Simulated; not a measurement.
# Mn2Co: one candidate structure, part 2 of 2

Aim: relax Mn2Co from this start, fluorite type (Fm-3m, No. 225), and see where it ends.

DFT PBE, scalar-relativistic, plane waves, PAW. Earlier steps stand in the parts before.

**4. Relaxing cell and atoms**

input.yaml

```yaml
crystal:
  lattice:
    - [0.0, 2.7309159837, 2.7309159837]
    - [2.7309159837, 0.0, 2.7309159837]
    - [2.7309159837, 2.7309159837, 0.0]
  atoms:
    - { symbol: Mn, position: [0.25, 0.25, 0.25], spin: 2.7 }
    - { symbol: Mn, position: [0.75, 0.75, 0.75], spin: 2.7 }
    - { symbol: Co, position: [0.0, 0.0, 0.0], spin: 0.62 }
basis:
  ecutwfc: 420
kpoints:
  mp_grid: { grid: [14, 14, 14] }
hamiltonian:
  xc: pbe
scf:
  occupations: { method: gaussian, width: 0.1 }
output:
  forces: true
  stress: true
  eigenvalues: true
  populations: true
magnetization:
  spin_polarized: true
relax:
  adjacent_minimum: "off"
  f_tol: 0.01
  max_steps: 80
  cell: { stress_tol: 0.05 }
```

Command:

```console
$ dft run input.yaml --threads 1 --pin off --max-ram 2560MiB --backend cpu --events-out ev --progress --plain --runs-dir out
```

The program printed:

```text
Warning: RAYON_NUM_THREADS=1 ignored (pool sized by the plan → 1); use --threads N
Engine: dft, aarch64-unknown-linux-gnu
Pseudopotentials: kind: paw
Pseudopotential: Mn, paw, valence charge 15, recommended cutoff 420 eV (normal), Mn.paw
Pseudopotential: Co, paw, valence charge 17, recommended cutoff 420 eV (normal), Co.paw
Functional definition: PBE
  parameter kappa = 0.804
  parameter beta = 0.06672455060314922
  exchange = pbe_x(kappa = kappa, mu = beta*pi^2/3)
  correlation = pbe_c(beta = beta)
Crystal: 3 atoms, lattice volume = 40.734 Å³
Basis set: ecut = 420 eV, 821 PW (Γ), exchange–correlation on 54×54×54 points (8 copies of the dense FFT grid, shifted against one another)
Bands: 32, of which v1, the nominal top of the filled ones, is band 24 counted from 1 (23 counted from 0)
Symmetry: 48 space group operations
Space group: Fm-3m (ITA 225), of the structure as read, at distance tolerance 3.4e-5 Å
Magnetic group: BNS 225.116 (UNI 1618), of the structure as read, at distance tolerance 3.4e-5 Å
k-points: 104 of 2744
Non-local potential: Mn, projectors of the file, l = 0: 3, l = 1: 2, l = 2: 3, l = 3: 1
Non-local potential: Co, projectors of the file, l = 0: 3, l = 1: 2, l = 2: 3, l = 3: 1
PAW form: soft (Blöchl's): semilocal exchange-correlation on the pseudo side does not see the compensation charge
PAW one-centre angular grid: Mn, 590 points (default); XC on 64 Gauss nodes
PAW one-centre angular grid: Co, 590 points (default); XC on 64 Gauss nodes
Initial density: superposition of atomic densities (chi_scale 0.1, normalization cell)
Starting moments: Σ|m| = 6.02 μB on 3 of 3 sites
Initial wavefunctions: pseudopotential atomic-orbital guess
Functional: x = pbe(κ = 0.804, μ = 0.2195149727645171), c = pbe(β = 0.06672455060314922)
SCF iter   1: F=—  HF=-12921.381746 eV  |F-HF|=—  |Δ(HF+E_count)|=         —  Δρ=6.30e-2 (↑6.30e-2 ↓4.71e-2)  dr2=3.08e0  dr2_m=1.85e-1  M=5.159 μB ∫|m|=5.287 μB  β_m=0.30  ethr=3.10e-3  ⟨swp⟩=3.9  Hψ=21130  notcnv=0
Mixer restart at iter 1: flushing history
preconditioner: auto → Kerker (q_TF=auto, 2.794 Å⁻¹)  [metal: Δε(μ)=0.018 eV  Ē_g=5.746 eV  σ=0.100 eV  W_gap=0.10  n_scr=14 (ndim 8)  ℏωp=27.9 eV  f_vac=0.000  D(μ)=2.66/eV (n_scr^D=26)]
spin=Collinear: Kerker preconditioning applied to the charge; magnetization (m = ρ↑ − ρ↓) channel mixes plain (no charge-response kernel on spin).
SCF iter   2: F=—  HF=-12920.314992 eV  |F-HF|=—  |Δ(HF+E_count)|=    1.07e0  Δρ=2.31e-2 (↑1.97e-2 ↓2.31e-2)  dr2=6.39e-1  dr2_m=4.81e-2  M=5.323 μB ∫|m|=5.453 μB  β_m=0.36  ethr=3.10e-3  ⟨swp⟩=3.3  Hψ=12710  notcnv=0  defer=211
SCF iter   3: F=—  HF=-12921.074454 eV  |F-HF|=—  |Δ(HF+E_count)|=   7.59e-1  Δρ=1.51e-2 (↑1.51e-2 ↓1.27e-2)  dr2=2.81e-1  dr2_m=2.42e-2  M=5.398 μB ∫|m|=5.545 μB  β_m=0.68  ethr=1.36e-3  ⟨swp⟩=2.2  Hψ=8768  notcnv=0  defer=212
SCF iter   4: F=—  HF=-12921.878585 eV  |F-HF|=—  |Δ(HF+E_count)|=         —  Δρ=2.65e-2 (↑2.65e-2 ↓1.81e-2)  dr2=4.76e-1  dr2_m=6.74e-2  M=5.696 μB ∫|m|=5.857 μB  β_m=0.68  ethr=5.98e-4  ⟨swp⟩=2.9  Hψ=12006  notcnv=0  defer=210
Mixer restart at iter 4: flushing history
SCF iter   5: F=—  HF=-12922.018995 eV  |F-HF|=—  |Δ(HF+E_count)|=   1.40e-1  Δρ=1.91e-2 (↑1.91e-2 ↓1.79e-2)  dr2=2.62e-1  dr2_m=1.57e-3  M=5.522 μB ∫|m|=5.712 μB  β_m=0.56  ethr=5.98e-4  ⟨swp⟩=3.0  Hψ=14246  notcnv=0  defer=210
SCF iter   6: F=—  HF=-12921.968474 eV  |F-HF|=—  |Δ(HF+E_count)|=   5.05e-2  Δρ=5.35e-3 (↑5.35e-3 ↓3.39e-3)  dr2=4.08e-2  dr2_m=2.73e-3  M=5.638 μB ∫|m|=5.818 μB  β_m=0.72  ethr=5.56e-4  ⟨swp⟩=2.3  Hψ=12089  notcnv=0  defer=211
SCF iter   7: F=—  HF=-12921.967456 eV  |F-HF|=—  |Δ(HF+E_count)|=   1.02e-3  Δρ=3.69e-3 (↑3.69e-3 ↓3.16e-3)  dr2=1.54e-2  dr2_m=6.06e-4  M=5.652 μB ∫|m|=5.837 μB  β_m=0.75  ethr=8.69e-5  ⟨swp⟩=2.0  Hψ=8593  notcnv=0  defer=211
SCF iter   8: F=—  HF=-12921.969768 eV  |F-HF|=—  |Δ(HF+E_count)|=   2.31e-3  Δρ=8.87e-3 (↑8.87e-3 ↓4.58e-3)  dr2=1.35e-2  dr2_m=1.34e-2  M=5.531 μB ∫|m|=5.723 μB  β_m=0.70  ethr=3.27e-5  ⟨swp⟩=2.2  Hψ=11102  notcnv=0  defer=211
SCF iter   9: F=—  HF=-12921.967118 eV  |F-HF|=—  |Δ(HF+E_count)|=   2.65e-3  Δρ=2.97e-3 (↑2.97e-3 ↓1.61e-3)  dr2=1.44e-3  dr2_m=1.68e-3  M=5.548 μB ∫|m|=5.738 μB  β_m=0.85  ethr=2.88e-5  ⟨swp⟩=2.2  Hψ=9749  notcnv=0  defer=211
SCF iter  10: F=—  HF=-12921.966569 eV  |F-HF|=—  |Δ(HF+E_count)|=   5.49e-4  Δρ=1.61e-3 (↑1.61e-3 ↓8.04e-4)  dr2=3.22e-4  dr2_m=4.96e-4  M=5.545 μB ∫|m|=5.734 μB  β_m=0.93  ethr=3.06e-6  ⟨swp⟩=2.2  Hψ=10084  notcnv=0  defer=211
SCF iter  11: F=—  HF=-12921.966526 eV  |F-HF|=—  |Δ(HF+E_count)|=   4.29e-5  Δρ=8.23e-4 (↑8.23e-4 ↓4.16e-4)  dr2=8.98e-5  dr2_m=1.25e-4  M=5.534 μB ∫|m|=5.723 μB  β_m=0.96  ethr=6.86e-7  ⟨swp⟩=2.2  Hψ=9331  notcnv=0  defer=211
SCF iter  12: F=—  HF=-12921.966504 eV  |F-HF|=—  |Δ(HF+E_count)|=   2.18e-5  Δρ=1.38e-4 (↑1.25e-4 ↓1.38e-4)  dr2=1.78e-5  dr2_m=1.20e-6  M=5.533 μB ∫|m|=5.722 μB  β_m=0.98  ethr=1.91e-7  ⟨swp⟩=2.2  Hψ=9685  notcnv=0  defer=211
SCF iter  13: F=—  HF=-12921.966503 eV  |F-HF|=—  |Δ(HF+E_count)|=   1.08e-6  Δρ=3.97e-5 (↑2.03e-5 ↓3.97e-5)  dr2=6.50e-7  dr2_m=2.56e-7  M=5.530 μB ∫|m|=5.719 μB  β_m=0.99  ethr=3.79e-8  ⟨swp⟩=2.0  Hψ=8747  notcnv=0  defer=211
SCF iter  14: F=—  HF=-12921.966503 eV  |F-HF|=—  |Δ(HF+E_count)|=   9.29e-8  Δρ=2.66e-5 (↑2.66e-5 ↓2.13e-5)  dr2=7.68e-7  dr2_m=4.24e-9  M=5.528 μB ∫|m|=5.717 μB  β_m=1.00  ethr=1.38e-9  ⟨swp⟩=2.3  Hψ=10244  notcnv=0  defer=211
SCF iter  15: F=—  HF=-12921.966504 eV  |F-HF|=—  |Δ(HF+E_count)|=   1.83e-8  Δρ=8.18e-6 (↑8.18e-6 ↓4.33e-6)  dr2=1.44e-8  dr2_m=1.19e-8  M=5.529 μB ∫|m|=5.717 μB  β_m=1.00  ethr=1.38e-9  ⟨swp⟩=2.0  Hψ=8399  notcnv=0  defer=211
SCF iter  16: F=-12921.966503 eV  HF=-12921.966504 eV  |F-HF|=3.11e-8  |Δ(HF+E_count)|=   7.11e-9  Δρ=4.90e-6 (↑4.83e-6 ↓4.90e-6)  dr2=3.35e-8  dr2_m=5.45e-11  M=5.529 μB ∫|m|=5.717 μB  ethr=3.07e-11  ⟨swp⟩=4.7  Hψ=21468  notcnv=0
the search or the solves at the SCF's close seem to have found levels that the self-consistency loop had missed (the run counts 1). By its estimate they hold under 1e-12 electrons; where the run keeps them, the occupations were computed again with them
SCF 1 converged in 16 iterations: F = -12921.966503 eV  dr2 = 3.35e-8
relax step   1: F+E_penalty+E_count = -12921.96650348 eV  Δ(F+E_penalty+E_count) = +0.000e0 eV  max|allowed force component| = 9.252e-18 eV/Å  Δτ_max = 0.0000 Å  P = -0.967 GPa  Ω = 40.734 Å³  (16 SCF iters, dr2 threshold 1.00e-7 eV, accepted)
[... from here on, the SCF cycles and remarks between the steps are left out ...]
relax step   2: F+E_penalty+E_count = -12921.96748433 eV  Δ(F+E_penalty+E_count) = -9.808e-4 eV  max|allowed force component| = 2.930e-17 eV/Å  Δτ_max = 0.0000 Å  P = -0.872 GPa  Ω = 40.580 Å³  energy of the carried Pulay correction = +7.992e-5 eV  (11 SCF iters, dr2 threshold 3.00e-7 eV, accepted)
relax step   3: F+E_penalty+E_count = -12921.95967667 eV  Δ(F+E_penalty+E_count) = +7.808e-3 eV  max|allowed force component| = 5.551e-17 eV/Å  Δτ_max = 0.0000 Å  P = +3.354 GPa  Ω = 39.218 Å³  energy of the carried Pulay correction = +8.025e-4 eV  (11 SCF iters, dr2 threshold 3.00e-7 eV, rejected (line search))
relax step   4: F+E_penalty+E_count = -12921.96871793 eV  Δ(F+E_penalty+E_count) = -1.234e-3 eV  max|allowed force component| = 2.371e-17 eV/Å  Δτ_max = 0.0000 Å  P = -0.270 GPa  Ω = 40.292 Å³  energy of the carried Pulay correction = +2.311e-4 eV  (16 SCF iters, accepted)
relax step   5: F+E_penalty+E_count = -12921.96886224 eV  Δ(F+E_penalty+E_count) = -1.443e-4 eV  max|allowed force component| = 6.168e-17 eV/Å  Δτ_max = 0.0000 Å  P = +0.072 GPa  Ω = 40.167 Å³  energy of the carried Pulay correction = +2.966e-4 eV  (9 SCF iters, dr2 threshold 1.82e-7 eV, accepted)
relax step   6: F+E_penalty+E_count = -12921.96885519 eV  Δ(F+E_penalty+E_count) = +7.048e-6 eV  max|allowed force component| = 1.677e-17 eV/Å  Δτ_max = 0.0000 Å  P = +0.003 GPa  Ω = 40.191 Å³  energy of the carried Pulay correction = +2.838e-4 eV  (9 SCF iters, dr2 threshold 1.31e-8 eV, accepted)
relax step   7: F+E_penalty+E_count = -12921.96858894 eV  Δ(F+E_penalty+E_count) = +2.662e-4 eV  max|allowed force component| = 1.696e-17 eV/Å  Δτ_max = 0.0000 Å  P = -0.002 GPa  Ω = 40.191 Å³  stress off target by 2.09e-3 GPa  SCF on the basis re-selected at this cell (its energy is not comparable with the rows above)  (10 SCF iters)
basis re-selected at this cell: Δ(F+E_penalty+E_count) = +2.662e-4 eV, ΔP = -0.005 GPa vs the last step (what re-selecting the basis moved, of the pressure what is left beyond the Pulay correction that the steps carried, after the strain that the cell walked since its last selection, with what the two solves' SCF thresholds leave and, on support functions, any second-order correction that the steps lacked; it is no measure of the basis error at this ecutwfc). This SCF's stress stands 2.09e-3 GPa from its target on what of the cell is left free (relax.cell.stress_tol is 5.00e-2 GPa) and its largest allowed force component is 1.70e-17 eV/Å (relax.f_tol is 1.00e-2 eV/Å): within both
SCF converged after 10 iterations
Magnetization: 5.3241 μB (26.1621 up, 20.8379 down)
Absolute magnetization: 5.5154 μB (∫|ρ↑−ρ↓|, with the PAW one-centre terms)
Spin contamination: 0.1555 ħ² per cell (⟨S²⟩ above its minimum at these occupations)
Per-site moments (μB) at R_I (Å): [(2.2831964116644454, 0.9712308168895477), (2.283196411664444, 0.9712308168895477), (0.531440388925306, 0.9712308168895477)]
Free energy (F): -12921.968589 eV
Harris-Foulkes:  -12921.968589 eV  (|F-HF|=1.82e-12)
Internal energy: -12921.945183 eV  (E = F + TS)
E sigma→0 (E₀):  -12921.956886 eV
Entropy (-TS):   -0.023406 eV (-7.802 meV/atom)
Fermi energy:    15.301049 eV
--- Per-component energies (eV) ---
  E_band       = -763.366955
  E_kinetic    = 1066.149914
  E_local      = -7225.221993  (includes V_loc(G=0)·N_el)
  E_nonlocal   = 936.437328
  E_hartree    = 3021.222351
  E_xc         = -386.688241
  E_vxc        = -496.643656  (∫ρ·V_xc dr)
  E_paw        = -4115.074326  (= ΣΔE_a)
  E_vpaw       = -1086.533292  (= ΣTr[D̂ρ^β])
  E_aug_tail   = 0.000047  (compensation charges beyond the density's cutoff)
  E_ewald      = -6218.770263
  E_smearing   = -0.023406  (= −TS)
  E_closure    = 0.000000  (closes the sum)
  Σ components = -12921.968589   (vs F -12921.968589, Δ=0.00e0)
--- Forces (eV/Å), atoms counted from 1 ---
  atom   1  Mn     0.00000000     0.00000000     0.00000000
  atom   2  Mn     0.00000000    -0.00000000    -0.00000000
  atom   3  Co    -0.00000000     0.00000000    -0.00000000
  max |Σ_I F_I| component: 4.63e-17 eV/Å
--- Stress (GPa, compression-positive) ---
       -0.002090       0.000000      -0.000000
        0.000000      -0.002090       0.000000
        0.000000       0.000000      -0.002090
  P = ⅓ Tr σ = -0.0021 GPa (-0.021 kbar)
--- Band table (eV; the first three rows and the last of 208) ---
  k-point 0 ↑: bands = ["-80.1372", "-65.0274", "-64.9800", "-43.4180", "-43.4180", "-43.4180", "-33.8076", "-33.8076", "-33.8076", "-33.6783", "-33.6783", "-33.6783", "7.5948", "11.1437", "11.1437", "12.1563", "12.1563", "12.1563", "12.6678", "12.6678", "12.6678", "14.6575", "14.6575", "15.2010", "15.2010", "15.2010", "15.4943", "15.4943", "24.2297", "24.2297", "24.2297", "26.1103"]
[... 3 lines left out ...]
--- Relaxed structure (6 steps of the walk, 5 accepted, 1 SCFs on fresh bases) ---
  F+E_penalty+E_count = -12921.96858894 eV   max|allowed force component| = 1.696e-17 eV/Å   (the final SCF, on the basis selected at the relaxed cell)
  cell:  # Å, volume = 40.1914 Å³
    - [1.1305356570693254e-34, 2.7187412052191053, 2.7187412052191053]
    - [2.7187412052191053, -6.448830101839644e-35, 2.7187412052191053]
    - [2.7187412052191053, 2.7187412052191053, -5.549178604575354e-34]
  atoms:
    - { symbol: Mn, position: [0.25, 0.25, 0.25] }
    - { symbol: Mn, position: [0.75, 0.75, 0.75] }
    - { symbol: Co, position: [2.901736742412298e-35, -4.934176823595595e-35, 3.6730844840662095e-37] }
--- Löwdin populations: 3 sites ---
  site symbol       q [e]    m [muB]
     0     Mn     14.8107     2.4679
     1     Mn     14.8107     2.4679
     2     Co     16.8459     0.4417
  spilling = 0.011332 (of n_electrons = 47.000000)
```

It took 2.6 min on 1 thread of Arm Neoverse V1, shared host; peak memory 0.5 GiB.

Relaxation path:

```
step  E - E(step 1) (eV/cell)  largest force component (eV/Å)  pressure (GPa)  volume (Å³)
   1                   0.0000                          0.0000           -0.97        40.73
   2                  -0.0010                          0.0000           -0.87        40.58
   3                   0.0068                          0.0000            3.35        39.22
   4                  -0.0022                          0.0000           -0.27        40.29
   5                  -0.0024                          0.0000            0.07        40.17
   6                  -0.0024                          0.0000            0.00        40.19
   7                  -0.0021                          0.0000            0.00        40.19
```

Step 1 is the start. Step 7 repeats the geometry before it on a plane-wave basis chosen anew for that cell, so its energy need not be comparable with the rows above. Step 3 was tried and not accepted.

Lengths and angles in the start's conventional setting:

|  | before | after | change |
| --- | --- | --- | --- |
| a (Å) | 5.462 | 5.437 | -0.4 % |
| b (Å) | 5.462 | 5.437 | -0.4 % |
| c (Å) | 5.462 | 5.437 | -0.4 % |
| volume (Å³/atom) | 13.58 | 13.40 | -1.3 % |
| shortest distance (Å) | 2.365 | 2.354 | -0.4 % |
| space group (0.01 Å) | Fm-3m | Fm-3m | same |

The run keeps the 48 symmetry operations of the start, so it could not have lowered the symmetry.

Site by site:

| atom | moment in the atom's sphere (μB) | Löwdin electrons |
| --- | --- | --- |
| Mn1 | 2.28 | 14.81 |
| Mn2 | 2.28 | 14.81 |
| Co3 | 0.53 | 16.85 |

The Löwdin counts miss 0.53 of the 47 electrons, which the atomic orbitals do not span, so they are no charges.

**5. Variant: ecutwfc 800 eV, mp_grid.grid [7, 7, 7], preconditioner resta**

input.yaml

```yaml
crystal:
  lattice:
    - [0.0, 2.7187412052, 2.7187412052]
    - [2.7187412052, 0.0, 2.7187412052]
    - [2.7187412052, 2.7187412052, 0.0]
  atoms:
    - { symbol: Mn, position: [0.25, 0.25, 0.25], spin: 2.7 }
    - { symbol: Mn, position: [0.75, 0.75, 0.75], spin: 2.7 }
    - { symbol: Co, position: [0.0, 0.0, 0.0], spin: 0.62 }
basis:
  ecutwfc: "800 eV"
kpoints:
  mp_grid: { grid: [7, 7, 7] }
hamiltonian:
  xc: pbe
scf:
  occupations: { method: gaussian, width: 0.1 }
  mixing: { preconditioner: resta }
output:
  forces: true
  eigenvalues: true
  stress: true
magnetization:
  spin_polarized: true
```

Command:

```console
$ dft run input.yaml --threads 1 --pin off --max-ram 2560MiB --backend cpu --events-out ev --progress --plain --runs-dir out
```

The program printed (excerpt; [...] marks lines left out):

```text
Warning: RAYON_NUM_THREADS=1 ignored (pool sized by the plan → 1); use --threads N
[...]
[... 4 set-up lines as earlier in the session ...]
[...]
Crystal: 3 atoms, lattice volume = 40.191 Å³
Basis set: ecut = 800 eV, 2085 PW (Γ), exchange–correlation on 72×72×72 points (8 copies of the dense FFT grid, shifted against one another)
Bands: 32, of which v1, the nominal top of the filled ones, is band 24 counted from 1 (23 counted from 0)
[... 2 set-up lines as earlier in the session ...]
Magnetic group: BNS 225.116 (UNI 1618), of the structure as read, at distance tolerance 3.4e-5 Å
k-points: 20 of 343
[...]
Starting moments: Σ|m| = 6.02 μB on 3 of 3 sites
[...]
SCF converged after 13 iterations
Magnetization: 5.2024 μB (26.1012 up, 20.8988 down)
Absolute magnetization: 5.4062 μB (∫|ρ↑−ρ↓|, with the PAW one-centre terms)
Spin contamination: 0.1555 ħ² per cell (⟨S²⟩ above its minimum at these occupations)
Per-site moments (μB) at R_I (Å): [(2.240628827104433, 0.9712308168827226), (2.2406288271044326, 0.9712308168827226), (0.5092697102151277, 0.9712308168827226)]
Free energy (F): -12921.972896 eV
[...]
E sigma→0 (E₀):  -12921.961230 eV
Entropy (-TS):   -0.023331 eV (-7.777 meV/atom)
Fermi energy:    15.300002 eV
[...]
--- Forces (eV/Å), atoms counted from 1 ---
  atom   1  Mn     0.00000000     0.00000000     0.00000000
  atom   2  Mn     0.00000000    -0.00000000     0.00000000
  atom   3  Co    -0.00000000     0.00000000    -0.00000000
[...]
--- Stress (GPa, compression-positive) ---
       -0.599063       0.000000      -0.000000
        0.000000      -0.599063      -0.000000
        0.000000      -0.000000      -0.599063
  P = ⅓ Tr σ = -0.5991 GPa (-5.991 kbar)
--- Band table (eV; the first three rows and the last of 40) ---
[...]
```

It took 14 s on 1 thread of Arm Neoverse V1, shared host; peak memory 0.46 GiB.

| run | ending | energy change | pressure (GPa) | gap (eV) | abs. moment (μB) | force (eV/Å) | cycles | time |
| --- | --- | --- | --- | --- | --- | --- | --- | --- |
| step 4 | converged | 0 | 0.0 | 0.00 | 5.52 | 0.00 | - | 2.6 min |
| variant | converged | -1.4 meV/atom | -0.6 | 0.00 | 5.41 | 0.00 | 13 | 14 s |

More than one kind of setting changed, and this run alone doesn't tell their shares apart.

**6. Results**

This closing draws on all 2 parts. Changes of volume or cell count from the first structure of part 1.

Formation energies count from the elements, computed with the same settings in runs not shown here.

```
                          quantity                                                                      value
               cell (conventional)  a = 5.437 Å, b = 5.437 Å, c = 5.437 Å, α = 90.00°, β = 90.00°, γ = 90.00°
                       space group                                                            Fm-3m (No. 225)
                            volume                                                              13.40 Å³/atom
                   gap on the mesh                                                               none (metal)
formation energy from the elements                                                             +0.638 eV/atom
                    largest moment                                                                    2.28 μB
```

What this shows: The space group stayed Fm-3m, and from the first guess the volume went from 11.77 to 13.40 Å³/atom. The formation energy of +0.64 eV/atom is positive, so the elements lie lower than this structure; another structure of the compound can lie lower.
